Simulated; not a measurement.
# Monolayer TaSO (1H type, a generated structure): simulated STM

Aim: relax monolayer TaSO (1H type, a generated structure), then simulate its STM images at several biases.

Computed with an electronic-structure code (DFT PBE+D3(BJ), scalar-relativistic, plane waves, PAW, unless a step's input says otherwise).

**1. The structure to begin with**

It takes space group P3m1 (No. 156, trigonal). Conventional cell: a = 3.280 Å, b = 3.280 Å, c = 20.079 Å, α = 90.00°, β = 90.00°, γ = 120.00°. Ta (site symmetry 3m) is surrounded by 3 S at 2.44 Å and 3 O at 2.44 Å. Around O (site symmetry 3m) lie 3 Ta at 2.44 Å. S (site symmetry 3m) has 3 Ta at 2.44 Å as nearest neighbours.

As a file:

```xyz
3
Lattice="3.2795 0.0000 0.0000 -1.6398 2.8402 0.0000 0.0000 0.0000 20.0789" Properties=species:S:1:pos:R:3 pbc="T T T"
Ta    0.0000    0.0000   10.0394
O     0.0000    1.8934   11.5789
S     0.0000    1.8934    8.5000
```

Free-standing sheet.

**2. Relaxing the sheet and its cell in the plane**

input.yaml reads:

```yaml
crystal:
  lattice:
    - [3.2795312, 0.0, 0.0]
    - [-1.6397656, 2.84015733, 0.0]
    - [0.0, 0.0, 20.0788951744]
  atoms:
    - { symbol: Ta, position: [0.0, 0.0, 0.5] }
    - { symbol: O, position: [0.33333333, 0.66666667, 0.576669935] }
    - { symbol: S, position: [0.33333333, 0.66666667, 0.423330065] }
basis:
  ecutwfc: 420.0
  fft_grid_basis: typed
kpoints:
  mp_grid: { grid: [12, 12, 1] }
hamiltonian:
  xc: pbe
  dispersion: d3bj
  pseudopotentials: { kind: paw }
scf:
  occupations: { method: gaussian, width: 0.05 }
output:
  forces: true
  eigenvalues: true
  stress: true
efield:
  axis: 3
  dipole_correction: true
  ramp_width: 0.04
relax:
  adjacent_minimum: "off"
  f_tol: 0.02
  max_steps: 60
  cell: { fix: [c, alpha, beta], stress_tol: 0.05 }
```

The run is started by

```sh
$ dft run input.yaml --threads 1 --pin off --max-ram 2211MiB --backend cpu --events-out ev --progress --plain --runs-dir out
```

Standard output, cut to the lines that bear on the results:

```text
Warning: RAYON_NUM_THREADS=1 ignored (pool sized by the plan → 1); use --threads N
[...]
Pseudopotentials: kind: paw
Pseudopotential: Ta, paw, valence charge 13, recommended cutoff 420 eV (normal), Ta.paw
Pseudopotential: O, paw, valence charge 6, recommended cutoff 420 eV (normal), O.paw
Pseudopotential: S, paw, valence charge 6, recommended cutoff 420 eV (normal), S.paw
Functional definition: PBE
[...]
Crystal: 3 atoms, lattice volume = 187.023 Å³
Basis set: ecut = 420 eV, 3703 PW (Γ), exchange–correlation on 48×48×270 points (8 copies of the dense FFT grid, shifted against one another)
Bands: 17, of which v1, the nominal top of the filled ones, is band 13 counted from 1 (12 counted from 0)
Symmetry: 6 space group operations
Space group: P3m1 (ITA 156), of the structure as read, at distance tolerance 5.7e-5 Å
k-points: 19 of 144 (time reversal used)
[...]
SCF iter   1: F=—  HF=-11403.017099 eV  |F-HF|=—  |Δ(HF+E_count)|=         —  Δρ=2.91e-3  dr2=2.10e-2  ethr=1.77e-3  p=-0.143 e·Å  D=-1.38e-1 V/Å  ΔV_dip=2.77 eV  dr2_dipole=2.92e-3  V_vac-E_F(+/−)=8.51/5.74 eV  ⟨swp⟩=8.6  Hψ=2154  notcnv=0
[...]
relax step   1: F+E_penalty+E_count = -11403.02017531 eV  Δ(F+E_penalty+E_count) = +0.000e0 eV  max|allowed force component| = 5.471e0 eV/Å  Δτ_max = 0.0000 Å  P = -5.055 GPa  Ω = 187.023 Å³  fix = [c, alpha, beta]  reactions: c -6.630 GPa  (7 SCF iters, dr2 threshold 1.00e-7 eV, accepted)
[...]
Dipole field:    D = -0.011056 V/Å  (p = -0.010421 e·Å, saw-weighted, corrected)
Work function:   Φ+ = 6.0429 eV   Φ− = 5.8209 eV
Levels:          The Fermi level and band energies are counted from a zero that moves with the ramp; work functions are not
[...]
--- Forces (eV/Å), atoms counted from 1 ---
  atom   1  Ta     0.00000000     0.00000000     0.00037854
  atom   2  O      0.00000000     0.00000000    -0.00013381
  atom   3  S      0.00000000     0.00000000    -0.00024533
[...]
--- Stress (GPa, compression-positive) ---
       -0.003966       0.000000       0.000000
        0.000000      -0.003966       0.000000
       -0.000000       0.000000      -0.003930
  P = ⅓ Tr σ = -0.0040 GPa (-0.040 kbar)
--- Band table (eV; the first three rows and the last of 19) ---
  k-point 0: bands = ["-69.6594", "-36.2611", "-35.9490", "-35.9490", "-20.4511", "-15.0219", "-7.6991", "-6.2956", "-6.2956", "-3.9045", "-2.5430", "-2.5430", "0.0678", "2.2948", "2.2948", "2.3909", "2.3909"]
[...]
--- Relaxed structure (8 steps of the walk, 8 accepted, 2 SCFs on fresh bases) ---
  F+E_penalty+E_count = -11404.78480981 eV   max|allowed force component| = 3.787e-4 eV/Å   (the final SCF, on the basis selected at the relaxed cell)
  cell:  # Å, volume = 170.5575 Å³
    - [3.131844572398008, -1.4726278058525617e-33, 1.1045191292485912e-81]
    - [-1.565922286199004, 2.7122569604010875, -2.188672597563371e-81]
    - [6.762406718665646e-81, -1.1568854088991948e-80, 20.0788951744]
  atoms:
    - { symbol: Ta, position: [-3.575313138607062e-17, -2.2163017692790186e-17, 0.5095883955050712] }
    - { symbol: O, position: [0.33333333333333337, 0.6666666666666666, 0.5634850374379727] }
    - { symbol: S, position: [0.33333333333333337, 0.6666666666666666, 0.42692656705695586] }
```

It took 2 min on 1 thread of Arm Neoverse N1, shared host; peak memory 0.4 GiB.

Step by step:

| step | E - E(step 1) (eV/cell) | largest force component (eV/Å) |
| --- | --- | --- |
| 1 | 0.0000 | 5.4714 |
| 2 | -1.4156 | 2.1848 |
| 3 | -1.6109 | 2.3520 |
| 4 | -1.7610 | 0.2279 |
| 5 | -1.7685 | 0.1009 |
| 6 | -1.7687 | 0.1030 |
| 7 | -1.7689 | 0.0062 |
| 8 | -1.7646 | 0.0060 |
| 9 | -1.7647 | 0.0003 |
| 10 | -1.7646 | 0.0004 |

Step 1 is the start. Steps 8, 10 each repeat the geometry before them on a plane-wave basis chosen anew, so the energy can jump there without any move.


|  | before | after | change |
| --- | --- | --- | --- |
| a (Å) | 3.280 | 3.132 | -4.5 % |
| b (Å) | 3.280 | 3.132 | -4.5 % |
| γ (°) | 120.00 | 120.00 | -0.0 % |
| thickness between outer atoms (Å) | 3.079 | 2.742 | -10.9 % |

A dipole layer in the vacuum cancels the field that periodic copies would set up if the slab's two faces differ.

From the log: work function 6.04 eV (top face), 5.82 eV (bottom face); dipole along +c -0.010 e·Å per cell.

**3. The cell for the images**

Clean surface before relaxation. Layers, bottom to top:

```csv
plane,atoms per cell,height over the lowest (Å)
1,S,0.00
2,Ta,1.66
3,O,2.74
```

**4. Relaxing the atoms**

input.yaml reads:

```yaml
crystal:
  lattice:
    - [3.1318445724, 0.0, 0.0]
    - [-1.5659222862, 2.7122569604, 0.0]
    - [0.0, 0.0, 19.741943212]
  atoms:
    - { symbol: Ta, position: [0.0, 0.0, 0.5146280728] }
    - { symbol: O, position: [0.3333333333, 0.6666666667, 0.569444613] }
    - { symbol: S, position: [0.3333333333, 0.6666666667, 0.430555387] }
basis:
  ecutwfc: 420.0
  fft_grid_basis: typed
kpoints:
  mp_grid: { grid: [9, 9, 1] }
hamiltonian:
  xc: pbe
  dispersion: d3bj
  pseudopotentials: { kind: paw }
scf:
  occupations: { method: gaussian, width: 0.05 }
output:
  forces: true
  eigenvalues: true
efield:
  axis: 3
  dipole_correction: true
  ramp_width: 0.04
relax:
  adjacent_minimum: "off"
  f_tol: 0.04
  max_steps: 40
```

The run is started by

```sh
$ dft run input.yaml --threads 1 --pin off --max-ram 2211MiB --backend cpu --events-out ev --progress --plain --runs-dir out
```

Standard output, cut to the lines that bear on the results:

```text
Warning: RAYON_NUM_THREADS=1 ignored (pool sized by the plan → 1); use --threads N
[...]
[... 5 set-up lines as earlier in the session ...]
[...]
Crystal: 3 atoms, lattice volume = 167.695 Å³
Basis set: ecut = 420 eV, 3245 PW (Γ), exchange–correlation on 48×48×270 points (8 copies of the dense FFT grid, shifted against one another)
Bands: 17, of which v1, the nominal top of the filled ones, is band 13 counted from 1 (12 counted from 0)
[... 1 set-up line as earlier in the session ...]
Space group: P3m1 (ITA 156), of the structure as read, at distance tolerance 5.5e-5 Å
k-points: 12 of 81 (time reversal used)
[...]
Work function:   Φ+ = 6.0286 eV   Φ− = 5.7985 eV
Levels:          The Fermi level and band energies are counted from a zero that moves with the ramp; work functions are not
[...]
--- Forces (eV/Å), atoms counted from 1 ---
  atom   1  Ta    -0.00000000    -0.00000000    -0.02857768
  atom   2  O     -0.00000000    -0.00000000     0.03477494
  atom   3  S      0.00000000    -0.00000000    -0.00618374
[...]
--- Band table (eV; the first three rows and the last of 12) ---
  k-point 0: bands = ["-69.5834", "-36.1814", "-35.8750", "-35.8750", "-20.3704", "-14.9469", "-7.6213", "-6.2163", "-6.2163", "-3.8269", "-2.4677", "-2.4677", "0.1454", "2.3698", "2.3698", "2.4678", "2.4678"]
[...]
--- Relaxed structure (2 steps of the walk, 2 accepted, 0 SCFs on fresh bases) ---
  F+E_penalty+E_count = -11404.78330408 eV   max|allowed force component| = 3.477e-2 eV/Å
  atoms:
    - { symbol: Ta, position: [0.0, -3.700743415524895e-17, 0.5146280728] }
    - { symbol: O, position: [0.33333333333333337, 0.6666666666666667, 0.569444613] }
    - { symbol: S, position: [0.33333333333333337, 0.6666666666666667, 0.43055538700000007] }
```

Wall time 13 s (1 thread of Arm Neoverse N1, shared host); peak memory 0.36 GiB.

Step by step:

```
step  energy from step 1 (eV/cell)  largest force component (eV/Å)
   1                        0.0000                          0.0322
   2                        0.0000                          0.0348
```

Step 1 is the start.

From the log: work function 6.03 eV (top face), 5.80 eV (bottom face); dipole along +c -0.011 e·Å per cell.

(Part 1 of 2 ends here.)
